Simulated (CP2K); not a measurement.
# GaNH4SO (SMILES [NH2][Ga]([OH])[SH]) at GFN2-xTB

Aim: the vertical electron affinity of GaNH4SO at GFN2-xTB, from 2 runs. 

The results are computed with CP2K 2026.2.

5 further runs of the same task are left out: 1 that didn't finish, 4 set aside as unsound or not needed.

### Step 1. Starting point

GaNH4SO: 8 atoms, total charge 0, spin state singlet. As SMILES, `[NH2][Ga]([OH])[SH]`. Geometry: a GFN2-xTB relaxation, a rough one for these elements and not checked as a minimum. This is one conformer, not always the lowest.

Bond lengths: N1–Ga2 1.846 Å, Ga2–O3 1.746 Å, Ga2–S4 2.208 Å, N1–H5 1.014 Å, N1–H6 1.013 Å, O3–H7 0.954 Å, S4–H8 1.328 Å. Angles: N1–Ga2–O3 121.0°, N1–Ga2–S4 127.2°, O3–Ga2–S4 111.5°, Ga2–N1–H5 119.2°, Ga2–N1–H6 118.2°, Ga2–O3–H7 128.5°, Ga2–S4–H8 88.9°, H5–N1–H6 108.7°.

### Step 2. Energy and forces at GFN2-xTB

Contents of molecule.xyz:

```xyz
8

N      1.594220     0.114850     0.530180
Ga    -0.177570     0.124760     0.012410
O     -0.790140    -1.054370    -1.120300
S     -1.708970     1.631610     0.520490
H      2.084160    -0.770140     0.601990
H      1.869490     0.701930     1.308170
H     -0.319460    -1.761780    -1.553990
H     -2.551730     1.013130    -0.298940
```

Contents of gas.inp:

```
&FORCE_EVAL
   METHOD Quickstep
   &DFT
      ! Quickstep
      &QS
         METHOD XTB
         EPS_DEFAULT 1.0E-10
         &XTB
            GFN_TYPE TBLITE
            &TBLITE
               METHOD GFN2
            &END TBLITE
            CHECK_ATOMIC_CHARGES F
         &END XTB
      &END QS
      ! cluster boundary conditions
      &POISSON
         PERIODIC NONE
         POISSON_SOLVER ANALYTIC
      &END POISSON
      &SCF
         SCF_GUESS ATOMIC
         EPS_SCF 1.0E-06
         MAX_SCF 150
         ADDED_MOS 4
         &DIAGONALIZATION
            ALGORITHM STANDARD
         &END DIAGONALIZATION
         &MIXING
            METHOD DIRECT_P_MIXING
            ALPHA 0.4
         &END MIXING
         &SMEAR ON
            METHOD FERMI_DIRAC
            ELECTRONIC_TEMPERATURE [K] 300
         &END SMEAR
      &END SCF
      ! extra output
      &PRINT
         &MOMENTS
            PERIODIC F
            REFERENCE COM
            MAX_MOMENT 1
         &END MOMENTS
         &MO ON
            ENERGIES T
            OCCUPATION_NUMBERS T
            NDIGITS 6
            &EACH
               QS_SCF 0
            &END EACH
            ADD_LAST NUMERIC
         &END MO
         &HIRSHFELD OFF
         &END HIRSHFELD
      &END PRINT
   &END DFT
   ! structure
   &SUBSYS
      &CELL
         ABC 12.6 11.4 10.9
         PERIODIC NONE
      &END CELL
      &TOPOLOGY
         COORD_FILE_NAME molecule.xyz
         COORD_FILE_FORMAT XYZ
         &CENTER_COORDINATES
         &END CENTER_COORDINATES
      &END TOPOLOGY
   &END SUBSYS
   &PRINT
      &FORCES ON
      &END FORCES
   &END PRINT
&END FORCE_EVAL

&GLOBAL
   PROJECT gas
   RUN_TYPE ENERGY_FORCE
   PRINT_LEVEL MEDIUM
&END GLOBAL
```

Run with:

```bash
$ OMP_NUM_THREADS=1 cp2k.psmp gas.inp > gas.out
```

Output:

```text
CP2K| version string:                                       CP2K version 2026.2
[...]
 GLOBAL| Method name                                                        CP2K
[...]
 GLOBAL| Run type                                                   ENERGY_FORCE
[...]
                             - Atoms:                                          8
[...]
                             - Spherical basis functions:                     30
[...]
 Number of electrons:                                                         24
[...]
  *** SCF run converged in    15 steps ***
[...]
  Fermi energy:                                                -0.30577998884722
[...]
 TB_DIPOLE| Moment [Debye]          1.09239715      -1.12075515       0.10839094
 TB_DIPOLE| Derivative [a.u.]       0.00000000       0.00000000       0.00000000
[...]
 ENERGY| Total FORCE_EVAL ( QS ) energy [hartree]            -13.542440083183200
 FORCES| Atomic forces [hartree/bohr]
 FORCES|   Atom     x               y               z               |f|
 FORCES|      1 -4.11924468E-05  1.13685210E-04 -1.24073298E-04   1.73249324E-04
 FORCES|      2  2.18755668E-04  4.94719935E-06  2.29956514E-04   3.17424819E-04
 FORCES|      3 -5.20107169E-05  8.67026579E-05 -1.18727524E-05   1.01800922E-04
 FORCES|      4  1.88682823E-05 -3.71656970E-04 -2.89924894E-04   4.71742895E-04
 FORCES|      5 -4.04093345E-06 -4.62643267E-05  4.76112091E-05   6.65097308E-05
 FORCES|      6 -4.00897978E-05 -5.34340928E-05 -1.74788846E-05   6.90500222E-05
 FORCES|      7  1.19849732E-05  3.42336326E-05  4.44767115E-05   5.73912803E-05
 FORCES|      8 -1.12275029E-04  2.31786689E-04  1.21305394E-04   2.84685353E-04
 FORCES| Sum     4.81656815E-17  8.88774731E-17 -5.64327231E-17
 FORCES| Total atomic force                                       1.15774740E-16
[...]
```

Run time: 1 s. Hardware: 1 thread of Intel Xeon 6975P-C (Granite Rapids), shared host; peak memory 0.19 GiB.

### Step 3. The doublet anion

molecule.xyz is that of step 2.

Contents of run.inp:

```
&GLOBAL
 PROJECT run
 RUN_TYPE ENERGY_FORCE
 PRINT_LEVEL MEDIUM
&END

&FORCE_EVAL
 METHOD Quickstep
 &DFT
  CHARGE -1
  MULTIPLICITY 2
  LSD T
  # Quickstep
  &QS
   METHOD XTB
   EPS_DEFAULT 1.0E-10
   &XTB
    GFN_TYPE TBLITE
    &TBLITE
     METHOD GFN2
    &END
    CHECK_ATOMIC_CHARGES F
   &END
  &END
  &POISSON
   PERIODIC NONE
   POISSON_SOLVER ANALYTIC
  &END
  # self-consistent field
  &SCF
   SCF_GUESS ATOMIC
   EPS_SCF 1.0E-06
   MAX_SCF 150
   ADDED_MOS 8
   &DIAGONALIZATION
    ALGORITHM STANDARD
   &END
   &MIXING
    METHOD DIRECT_P_MIXING
    ALPHA 0.4
   &END
   &SMEAR ON
    METHOD FERMI_DIRAC
    ELECTRONIC_TEMPERATURE [K] 300
   &END
  &END
  &PRINT
   &MOMENTS
    PERIODIC F
    REFERENCE COM
    MAX_MOMENT 1
   &END
   &MO ON
    ENERGIES T
    OCCUPATION_NUMBERS T
    NDIGITS 6
    &EACH
     QS_SCF 0
    &END
    ADD_LAST NUMERIC
   &END
   &HIRSHFELD OFF
   &END
  &END
 &END
 &SUBSYS
  # box in angstrom
  &CELL
   ABC 12.6 11.4 10.9
   PERIODIC NONE
  &END
  &TOPOLOGY
   COORD_FILE_NAME molecule.xyz
   COORD_FILE_FORMAT XYZ
   &CENTER_COORDINATES
   &END
  &END
 &END
 # extra output
 &PRINT
  &FORCES ON
  &END
 &END
&END
```

Run with:

```bash
$ OMP_NUM_THREADS=1 cp2k.psmp -i run.inp -o run.out
```

Output:

```text
CP2K| version string:                                       CP2K version 2026.2
[...]
 GLOBAL| Method name                                                        CP2K
[...]
 GLOBAL| Run type                                                   ENERGY_FORCE
[...]
                             - Atoms:                                          8
[...]
                             - Spherical basis functions:                     30
[...]
 Number of electrons:                                                         13
[...]
  *** SCF run converged in    14 steps ***
[...]
  Fermi energy:                                                -0.05378199377210
[...]
 TB_DIPOLE| Moment [Debye]          0.80020311      -1.42959141      -0.36845245
 TB_DIPOLE| Derivative [a.u.]       0.00000000       0.00000000       0.00000000
[...]
 ENERGY| Total FORCE_EVAL ( QS ) energy [hartree]            -13.708599792309627
 FORCES| Atomic forces [hartree/bohr]
 FORCES|   Atom     x               y               z               |f|
 FORCES|      1  3.27851381E-02 -4.92858237E-05  6.88803647E-03   3.35009366E-02
 FORCES|      2  2.79912672E-03 -1.17132295E-02  1.63924640E-03   1.21540933E-02
 FORCES|      3 -6.38983397E-03 -2.52069543E-02 -2.40712228E-02   3.54350715E-02
 FORCES|      4 -4.00916667E-02  4.22415521E-02  1.34893640E-02   5.97800419E-02
 FORCES|      5  4.71015659E-03  7.88158907E-04  3.06653444E-03   5.67542096E-03
 FORCES|      6  4.50469395E-03 -1.74985004E-03  1.33446914E-03   5.01348688E-03
 FORCES|      7 -3.10433545E-03 -1.70588590E-03 -2.55369766E-03   4.36672842E-03
 FORCES|      8  4.78672072E-03 -2.60450552E-03  2.07269942E-04   5.45335723E-03
 FORCES| Sum    -4.16333634E-17 -3.94649591E-17  9.59518923E-18
 FORCES| Total atomic force                                       5.81625962E-17
[...]
```

Run time: 1.1 s. Hardware: 1 thread of Intel Xeon 6975P-C (Granite Rapids), shared host; peak memory 0.19 GiB.

### Step 4. Summary of results

At GFN2-xTB:

| quantity | value |
| --- | --- |
| singlet GaNH4SO: total energy | -13.54244 Eh |
| singlet GaNH4SO: dipole moment (from atomic charges alone) | 1.57 D |
| singlet GaNH4SO: HOMO energy | -10.92 eV |
| singlet GaNH4SO: LUMO energy | -7.42 eV |
| singlet GaNH4SO: HOMO–LUMO gap | 3.50 eV |
| singlet GaNH4SO: largest force on an atom | 0.024 eV/Å |
| doublet anion: total energy | -13.70860 Eh |
| doublet anion: HOMO energy (highest over α and β) | -1.60 eV |
| doublet anion: LUMO energy (lowest over α and β) | -1.33 eV |
| doublet anion: largest force on an atom | 3.074 eV/Å |
| vertical electron affinity (to the doublet anion) | 4.521 eV |

In words: At fixed nuclei the extra electron is bound by 4.52 eV (104 kcal/mol). A minimal valence basis can't be trusted even for the sign of an electron affinity. xTB total energies overstate such differences by several eV unless an empirical shift is taken off; none is applied here. The dipole (singlet GaNH4SO) comes from point charges on the atoms alone, without atomic dipoles, so it is partial.
